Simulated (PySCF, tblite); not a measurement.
# C4H13BNP: geometry, infrared bands and NMR shifts

Aim: predict the infrared bands and NMR shifts of C4H13BNP (`[BH3-][P@+](C)(N)C1CC1`).

Computed with tblite 0.8.0 and PySCF 2.14.0, with density-fitted response routines of our own, on a single molecule in the gas phase. Atoms are numbered from 0 throughout.

**1. The molecule as given**

20 atoms, charge 0, multiplicity 1; geometry from: force field or distance geometry start.

Bonds of the start (Å): B0–P1 1.89, P1–C2 1.78, P1–N3 1.74, P1–C4 1.83, C4–C5 1.50, C5–C6 1.51, C6–C4 1.51, B0–H7 1.20, B0–H8 1.19, B0–H9 1.19, C2–H10 1.11, C2–H11 1.11, C2–H12 1.13, N3–H13 1.06, N3–H14 1.03, C4–H15 1.11, C5–H16 1.11, C5–H17 1.12, C6–H18 1.10, C6–H19 1.11.

**2. Geometry optimisation with GFN2-xTB**

Job settings and geometry (Å):

```
{"job": {"kind": "relax", "xc": "GFN2-xTB", "basis": "xTB"}, "charge": 0, "multiplicity": 1}
B     -1.477100    -1.060100     0.834900
P     -0.588200     0.133400    -0.325200
C     -1.544200     1.617400    -0.570100
N     -0.156200    -0.689300    -1.793500
C      0.941700     0.607400     0.551500
C      1.736900    -0.582100     1.009700
C      2.275100     0.298700    -0.094900
H     -0.947700    -1.114400     1.905900
H     -1.380300    -2.148900     0.352100
H     -2.644700    -0.836400     0.948700
H     -1.329100     2.141200    -1.524400
H     -1.300100     2.323400     0.248200
H     -2.654900     1.439200    -0.475200
H      0.063600    -1.696500    -1.540200
H     -0.962200    -0.704800    -2.434000
H      0.941200     1.547700     1.145800
H      2.151700    -0.482000     2.031100
H      1.419400    -1.604500     0.675200
H      2.297700    -0.105800    -1.116100
H      3.152100     0.927000     0.167700
```

Started as:

```
OMP_NUM_THREADS=1 python probes_run.py task.json out
```

One launch serves the whole session: the jobs run in the order shown.

Output:

```text
step      E/eV     max force
  0    -593.91768    2.159
  1    -594.16724    1.182
  2    -594.32569    0.888
  3    -594.39230    0.807
  4    -594.44688    0.488
  5    -594.47250    0.391
  6    -594.49371    0.306
  7    -594.51406    0.354
  8    -594.53472    0.432
  9    -594.55485    0.340
 10    -594.57272    0.241
 11    -594.58537    0.265
 12    -594.59673    0.281
 13    -594.61170    0.337
 14    -594.62811    0.316
 15    -594.64192    0.295
 16    -594.65191    0.328
 17    -594.65912    0.246
 18    -594.66467    0.177
 19    -594.66856    0.132
 20    -594.67125    0.154
 21    -594.67403    0.166
 22    -594.67757    0.163
 23    -594.68132    0.174
 24    -594.68463    0.121
 25    -594.68790    0.190
 26    -594.69194    0.201
 27    -594.69653    0.207
 28    -594.70024    0.163
 29    -594.70242    0.091
 30    -594.70408    0.104
 31    -594.70646    0.156
 32    -594.70999    0.226
 33    -594.71413    0.210
 34    -594.71782    0.137
 35    -594.72114    0.158
 36    -594.72514    0.155
 37    -594.73021    0.217
 38    -594.73565    0.196
 39    -594.74081    0.171
 40    -594.74588    0.156
 41    -594.75104    0.153
 42    -594.75560    0.167
 43    -594.75683    0.140
 44    -594.75983    0.138
 45    -594.76145    0.105
 46    -594.76380    0.085
 47    -594.76632    0.098
 48    -594.76840    0.107
 49    -594.76982    0.085
 50    -594.77091    0.085
 51    -594.77207    0.082
 52    -594.77349    0.089
 53    -594.77524    0.109
 54    -594.77702    0.100
 55    -594.77846    0.082
 56    -594.77983    0.111
 57    -594.78152    0.108
 58    -594.78512    0.133
 59    -594.78765    0.110
 60    -594.78979    0.068
 61    -594.79102    0.073
 62    -594.79223    0.083
 63    -594.79360    0.114
 64    -594.79478    0.088
 65    -594.79608    0.074
 66    -594.79717    0.074
 67    -594.79804    0.061
 68    -594.79910    0.065
 69    -594.80027    0.089
 70    -594.80141    0.097
 71    -594.80241    0.071
 72    -594.80312    0.046
 73    -594.80356    0.037
 74    -594.80393    0.040
 75    -594.80435    0.052
 76    -594.80479    0.052
 77    -594.80519    0.042
 78    -594.80549    0.032
 79    -594.80573    0.035
 80    -594.80595    0.037
 81    -594.80617    0.033
 82    -594.80640    0.033
 83    -594.80664    0.031
 84    -594.80689    0.038
 85    -594.80718    0.040
 86    -594.80751    0.047
 87    -594.80794    0.055
 88    -594.80841    0.059
 89    -594.80893    0.065
 90    -594.80949    0.074
 91    -594.81015    0.074
 92    -594.81093    0.066
 93    -594.81168    0.052
 94    -594.81220    0.039
 95    -594.81251    0.036
 96    -594.81273    0.041
 97    -594.81294    0.034
 98    -594.81329    0.029
 99    -594.81357    0.036
100    -594.81402    0.039
101    -594.81440    0.039
102    -594.81473    0.036
103    -594.81496    0.035
104    -594.81522    0.032
105    -594.81560    0.040
106    -594.81613    0.041
107    -594.81667    0.053
108    -594.81717    0.058
109    -594.81767    0.057
110    -594.81829    0.062
111    -594.81898    0.051
112    -594.81948    0.038
113    -594.81972    0.036
114    -594.81990    0.030
115    -594.82010    0.034
116    -594.82036    0.027
117    -594.82058    0.021
118    -594.82075    0.031
119    -594.82089    0.026
120    -594.82104    0.025
121    -594.82118    0.025
122    -594.82136    0.028
123    -594.82160    0.038
124    -594.82192    0.053
125    -594.82238    0.054
126    -594.82296    0.058
127    -594.82356    0.054
128    -594.82410    0.060
129    -594.82457    0.066
130    -594.82497    0.057
131    -594.82528    0.036
132    -594.82548    0.050
133    -594.82569    0.036
134    -594.82588    0.025
135    -594.82602    0.022
136    -594.82608    0.022
137    -594.82619    0.024
138    -594.82629    0.024
139    -594.82641    0.026
140    -594.82650    0.027
141    -594.82657    0.018
142    -594.82665    0.026
143    -594.82675    0.032
144    -594.82690    0.040
145    -594.82706    0.044
146    -594.82721    0.031
147    -594.82731    0.022
148    -594.82740    0.023
149    -594.82747    0.026
150    -594.82753    0.021
151    -594.82757    0.012
152    -594.82759    0.010
153    -594.82762    0.010
154    -594.82764    0.010
155    -594.82766    0.010
```

Relaxation path: (not every step is listed)

```tsv
step	energy from step 0 (eV)	largest force (eV/Å)
0	0.0000	2.1585
1	-0.2496	1.1824
2	-0.4080	0.8877
3	-0.4746	0.8067
4	-0.5292	0.4881
5	-0.5548	0.3909
6	-0.5760	0.3056
7	-0.5964	0.3535
8	-0.6170	0.4315
22	-0.7599	0.1626
36	-0.8075	0.1554
50	-0.8532	0.0851
64	-0.8771	0.0878
78	-0.8878	0.0318
92	-0.8932	0.0659
106	-0.8985	0.0415
120	-0.9034	0.0255
134	-0.9082	0.0249
148	-0.9097	0.0230
150	-0.9099	0.0206
151	-0.9099	0.0124
152	-0.9099	0.0103
153	-0.9099	0.0104
154	-0.9100	0.0103
155	-0.9100	0.0095
```

Close pairs (by a distance rule), those that changed most:

```tsv
bond	before (Å)	after (Å)	change (Å)
P1–C2	1.782	1.834	+0.052
N3–H13	1.062	1.017	-0.045
C5–H17	1.122	1.080	-0.042
C2–H12	1.129	1.089	-0.040
B0–P1	1.887	1.925	+0.038
P1–N3	1.738	1.703	-0.035
C6–H19	1.110	1.080	-0.030
C4–H15	1.112	1.085	-0.028
```

The final coordinates are the input of the step that follows.

**3. Vibrational analysis with GFN2-xTB**

Job settings and geometry (Å):

```
{"job": {"kind": "ir", "xc": "GFN2-xTB", "basis": "xTB"}, "charge": 0, "multiplicity": 1}
B     -1.909528    -1.116578     1.029022
P     -0.680538    -0.057742    -0.007874
C     -1.239958     1.580874    -0.611741
N     -0.234272    -0.768755    -1.489458
C      0.950354     0.362973     0.696974
C      2.089192    -0.609756     0.615573
C      2.126282     0.648325    -0.188636
H     -2.145643    -0.529737     2.032992
H     -1.335747    -2.150552     1.199798
H     -2.854121    -1.221206     0.300607
H     -0.537845     1.973455    -1.344348
H     -1.312924     2.260039     0.234604
H     -2.227341     1.475163    -1.057969
H      0.028334    -1.738720    -1.333514
H     -1.040769    -0.778489    -2.108092
H      0.854264     0.929267     1.617284
H      2.741713    -0.701515     1.471227
H      1.933868    -1.540831     0.091523
H      1.979667     0.562903    -1.254567
H      2.809865     1.431558     0.103558
```

Output:

```text
mode    cm-1     km/mol
  1      41.0      0.54
  2     106.0     18.13
  3     139.6     10.28
  4     158.4      0.06
  5     166.4      0.23
  6     175.6     16.97
  7     186.3     12.57
  8     216.8      3.01
  9     270.1      0.92
 10     325.4      6.32
 11     349.1      4.52
 12     538.1      3.32
 13     659.4     17.05
 14     726.2     18.66
 15     754.0      2.93
 16     762.9     24.23
 17     792.5     53.25
 18     800.5      3.14
 19     826.9     87.43
 20     834.7     25.68
 21     851.8     47.12
 22     883.9    188.75
 23     928.0    117.49
 24     969.3      6.17
 25     994.8     34.44
 26    1020.3     19.07
 27    1067.7      0.78
 28    1070.1      0.80
 29    1090.3     10.61
 30    1091.6    176.08
 31    1150.1      0.14
 32    1211.1     26.06
 33    1215.5     43.76
 34    1218.7     18.76
 35    1306.5      6.24
 36    1334.5      7.84
 37    1425.9      4.83
 38    1428.8      0.07
 39    1440.5      6.79
 40    1467.7     45.27
 41    1480.3      7.15
 42    2381.7    225.90
 43    2409.7    172.55
 44    2483.2    168.53
 45    3003.5      2.59
 46    3010.2     13.67
 47    3017.2     11.81
 48    3023.9     16.65
 49    3082.5     15.38
 50    3085.0     22.23
 51    3088.8     15.20
 52    3106.0     39.29
 53    3349.0      5.26
 54    3367.9      0.80
```

The strongest bands and the atoms that carry them (share of the mass-weighted mode):

```tsv
cm⁻¹	km/mol	atoms
792	53.2	N3 39 %, H11 12 %, P1 12 %
827	87.4	H14 24 %, N3 14 %, H12 11 %
884	188.8	H10 22 %, H12 20 %, P1 12 %, C2 12 %
928	117.5	H13 33 %, H14 17 %, P1 11 %, N3 10 %
1092	176.1	H9 28 %, H8 27 %, H7 25 %, B0 15 %
2382	225.9	H9 86 %
2410	172.6	H8 87 %
2483	168.5	H7 93 %
```

**4. NMR shieldings: PBE0/pcSseg-1**

Settings changed since step 3:

```diff
@@ -1,2 +1,2 @@
-{"job": {"kind": "ir", "xc": "GFN2-xTB", "basis": "xTB"}, "charge": 0, "multiplicity": 1}
+{"job": {"kind": "nmr", "xc": "PBE0", "basis": "pcSseg-1"}, "charge": 0, "multiplicity": 1}
 B     -1.909528    -1.116578     1.029022
```

With the program's defaults for keys left out, this is: GIAO PBE0/pcSseg-1 NMR shielding, non-relativistic, gas phase.

Output:

```text
coarse grid: 16176 points
cycle   1  E = -580.5898248597  dE =  8.086e-01  |g| = 5.565e-01  |ddm| = 3.835e+00
cycle   2  E = -580.5966370137  dE = -6.812e-03  |g| = 5.596e-01  |ddm| = 1.186e+00
cycle   3  E = -580.6771346171  dE = -8.050e-02  |g| = 6.423e-02  |ddm| = 5.610e-01
cycle   4  E = -580.6779689825  dE = -8.344e-04  |g| = 2.683e-02  |ddm| = 9.162e-02
cycle   5  E = -580.6781525599  dE = -1.836e-04  |g| = 5.137e-03  |ddm| = 3.074e-02
cycle   6  E = -580.6781576243  dE = -5.064e-06  |g| = 1.770e-03  |ddm| = 6.656e-03
final grid: 148800 points
cycle   7  E = -580.7174947056  dE = -5.278e-05  |g| = 1.029e-02  |ddm| = 3.367e-02
cycle   8  E = -580.7174859881  dE =  8.717e-06  |g| = 1.215e-02  |ddm| = 1.765e-02
cycle   9  E = -580.7175211340  dE = -3.515e-05  |g| = 8.922e-04  |ddm| = 9.656e-03
cycle  10  E = -580.7175213475  dE = -2.134e-07  |g| = 2.415e-04  |ddm| = 1.212e-03
cycle  11  E = -580.7175213609  dE = -1.345e-08  |g| = 7.992e-05  |ddm| = 2.999e-04
cycle  12  E = -580.7175213623  dE = -1.421e-09  |g| = 1.903e-05  |ddm| = 9.142e-05
cycle  13  E = -580.7175213624  dE = -9.391e-11  |g| = 3.774e-06  |ddm| = 2.262e-05
converged SCF energy = -580.7175213624

GIAO shielding tensors (ppm)
atom      isotropic    diamagn.    paramagn.     s11        s22        s33       span
  0 B      145.938     190.465     -44.527    137.599    142.421    157.795     20.195
  1 P      267.082     967.300    -700.218    192.430    273.447    335.369    142.938
  2 C      169.076     255.153     -86.077    156.913    160.110    190.206     33.293
  3 N      233.715     321.750     -88.035    198.764    242.582    259.799     61.035
  4 C      173.698     256.777     -83.079    142.911    160.963    217.219     74.309
  5 C      182.913     253.954     -71.042    157.958    179.273    211.507     53.549
  6 C      183.943     254.053     -70.110    157.960    181.088    212.782     54.822
  7 H       30.972      29.918       1.055     27.635     29.186     36.096      8.461
  8 H       30.882      30.156       0.726     27.453     29.871     35.321      7.868
  9 H       31.006      29.918       1.088     27.737     29.457     35.824      8.087
 10 H       30.225      32.021      -1.796     25.485     29.222     35.969     10.484
 11 H       30.319      31.309      -0.990     26.347     27.680     36.930     10.583
 12 H       30.366      30.736      -0.370     25.811     27.825     37.462     11.650
 13 H       31.383      33.311      -1.928     23.914     28.618     41.617     17.703
 14 H       31.177      32.312      -1.135     23.823     27.671     42.039     18.216
 15 H       30.991      33.549      -2.558     24.014     28.154     40.804     16.790
 16 H       30.832      30.817       0.015     24.869     25.754     41.873     17.003
 17 H       31.422      33.087      -1.665     24.818     30.492     38.954     14.136
 18 H       30.424      32.258      -1.834     23.766     29.737     37.770     14.004
 19 H       31.052      30.843       0.210     25.221     25.889     42.047     16.826
```

Run time: 23 s. Hardware: 1 thread of Arm Neoverse V2, shared host; peak memory 0.85 GiB.

The references, computed at this level on geometries of the same kind, shield at (ppm): ¹H TMS 31.72, ¹³C TMS 186.9, ¹⁵N NH3 267.7, ³¹P H3PO4 318.4, ¹¹B BF3·OEt2 100.1. Their shielding less the atom's gives the shift. The references are single molecules in the gas phase, so shifts against H2O, NH3, PH3, H3PO4 or CFCl3 are not on the usual liquid scales and can be off by tens of ppm. Atoms listed in one row are averaged.

```tsv
atoms	environment	σ (ppm)	δ (ppm)	δ scaled to CDCl3
C2	methyl carbon bonded to P	169.1	17.8	15.5
C4	three-membered-ring carbon	173.7	13.2	11.0
C5	three-membered-ring carbon	182.9	4.0	2.0
C6	three-membered-ring carbon	183.9	3.0	1.0
H10, H11, H12	hydrogen on a methyl carbon bonded to P	30.30	1.41	1.44
H18	hydrogen on a three-membered-ring carbon	30.42	1.29	1.32
H16	hydrogen on a three-membered-ring carbon	30.83	0.88	0.94
H7, H8, H9	hydrogen on a boron bonded to P	30.95	0.76	–
H15	hydrogen on a three-membered-ring carbon	30.99	0.73	0.79
H19	hydrogen on a three-membered-ring carbon	31.05	0.66	0.73
H13, H14	hydrogen on a nitrogen bonded to P	31.28	0.44	–
H17	hydrogen on a three-membered-ring carbon	31.42	0.30	0.38
B0	boron bonded to P, 3 H	145.9	-45.9	–
P1	phosphorus bonded to 2 C, B, N	267.1	51.3	–
N3	nitrogen bonded to P, 2 H	233.7	34.0	–
```

The scaled column applies a straight-line fit of computed shieldings to shifts measured in CDCl3 (root-mean-square error 0.16 ppm for H, 1.9 ppm for C).

Charges from the same density, by scheme (e):

```tsv
atoms	Mulliken	IAO	Hirshfeld	ESP fit
B0	-0.14	-0.70	-0.18	-0.30
P1	0.53	1.20	0.42	0.71
C2	-0.45	-0.64	-0.15	-0.68
N3	-0.57	-0.78	-0.24	-0.81
C4	-0.47	-0.36	-0.08	-0.24
C5	-0.19	-0.28	-0.08	-0.40
C6	-0.17	-0.29	-0.09	-0.16
```

Mayer bond orders: B0–P1 0.87, P1–C2 1.01, P1–N3 0.96, P1–C4 0.89, C4–C5 0.96, C5–C6 0.97, C6–C4 0.93.

Ring of atoms C4, C5, C6: NICS(0) -44.9, NICS(1) -9.0, NICS(1)zz -24.5 ppm (means of both faces).

In rings of three or four atoms NICS is ruled by the nearby σ bonds, so it says little on aromaticity.

**5. Summary of results**

| quantity | value |
| --- | --- |
| strongest single infrared mode (GFN2-xTB) | 2382 cm⁻¹, 226 km/mol |
| zero-point energy (GFN2-xTB) | 102.8 kcal/mol |
| ¹³C shifts against TMS (PBE0/pcSseg-1) | 17.8, 13.2, 4.0, 3.0 ppm |
| ¹H shifts against TMS (PBE0/pcSseg-1, means over atoms taken as alike) | 1.41, 1.29, 0.88, 0.76, 0.73, 0.66, 0.44, 0.30 ppm |
| ¹¹B shifts against BF3·OEt2 (PBE0/pcSseg-1) | -45.9 ppm |
| ³¹P shifts against H3PO4 (PBE0/pcSseg-1) | 51.3 ppm |
| ¹⁵N shifts against NH3 (PBE0/pcSseg-1) | 34.0 ppm |

What this shows: The optimisation took 155 steps and gained 0.910 eV; among the close pairs (by a distance rule), P1–C2 changed most, from 1.782 to 1.834 Å. No mode is imaginary among the 54: a minimum at this level. The strongest single mode, at 2382 cm⁻¹, moves mainly H9. Unscaled tight-binding wavenumbers are off by several per cent, some by more. Its intensities can rank the bands wrongly. At PBE0/pcSseg-1: Shielding is most anisotropic at P1 (span 143 ppm, paramagnetic term -700 ppm).
